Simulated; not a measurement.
# GdO (zincblende): one cell, many starting occupations

Method: DFT PBE+U (U = 7 eV, J = 0.7 eV on Gd f), plane waves, PAW.

## (1) The system as given

Symmetry: F-43m, No. 216, cubic system. The conventional cell has a = 5.400 Å, b = 5.400 Å, c = 5.400 Å, α = 90.00°, β = 90.00°, γ = 90.00°. Gd (site symmetry -43m) has 4 O at 2.34 Å as nearest neighbours. O (site symmetry -43m) has 4 Gd at 2.34 Å as nearest neighbours.

As a file:

```xyz
4
Lattice="0.0000 2.7000 2.7000 5.4000 2.7000 2.7000 5.4000 5.4000 0.0000" Properties=species:S:1:pos:R:3 pbc="T T T"
Gd    0.0000    0.0000    0.0000
O     1.3500    1.3500    1.3500
Gd    2.7000    2.7000    0.0000
O     4.0500    4.0500    1.3500
```

Magnetic order typed: antiferromagnetic, doubled cell 0 1/2 1/2.

The runs: from atoms, symmetry kept, no search; natural orbitals of the symmetric run, filled by rank; random orbitals: single harmonics, high spin; random orbitals: fully mixed, high spin; random orbitals: mixed in pairs, high spin; from atoms, default search.

## (2) From atoms, symmetry kept, no search

The input, input.yaml:

```yaml
crystal:
  lattice:
    - [0.0, 2.7, 2.7]
    - [5.4, 2.7, 2.7]
    - [5.4, 5.4, 0.0]
  atoms:
    - { symbol: Gd, position: [0.0, 0.0, 0.0], spin: 7.0 }
    - { symbol: O, position: [0.25, 0.25, 0.0] }
    - { symbol: Gd, position: [0.0, 0.0, 0.5], spin: -7.0 }
    - { symbol: O, position: [0.25, 0.25, 0.5] }
basis:
  ecutwfc: 420
  ecutrho_ratio: 4
kpoints:
  mp_grid: { grid: [6, 6, 6] }
hamiltonian:
  xc: pbe
  hubbard:
    sites:
      - { site: 0, l: f, u: 7.0, j: 0.7 }
      - { site: 2, l: f, u: 7.0, j: 0.7 }
scf:
  occupations: { method: gaussian, width: 0.05 }
  lower_state_search: "off"
  max_iter: 150
output:
  forces: true
  stress: true
  eigenvalues: true
  populations: true
  hubbard: { sites: [{ site: 0, l: f }, { site: 2, l: f }] }
magnetization:
  spin_polarized: true
```

Command:

```
dft run input.yaml --threads 4 --pin off --max-ram 6144MiB --backend cpu --events-out ev --progress --plain --runs-dir out
```

What time and memory should one allow on 4 threads of Arm Neoverse V2, shared host?

About 6.4 s, with a peak of 0.55 GiB.
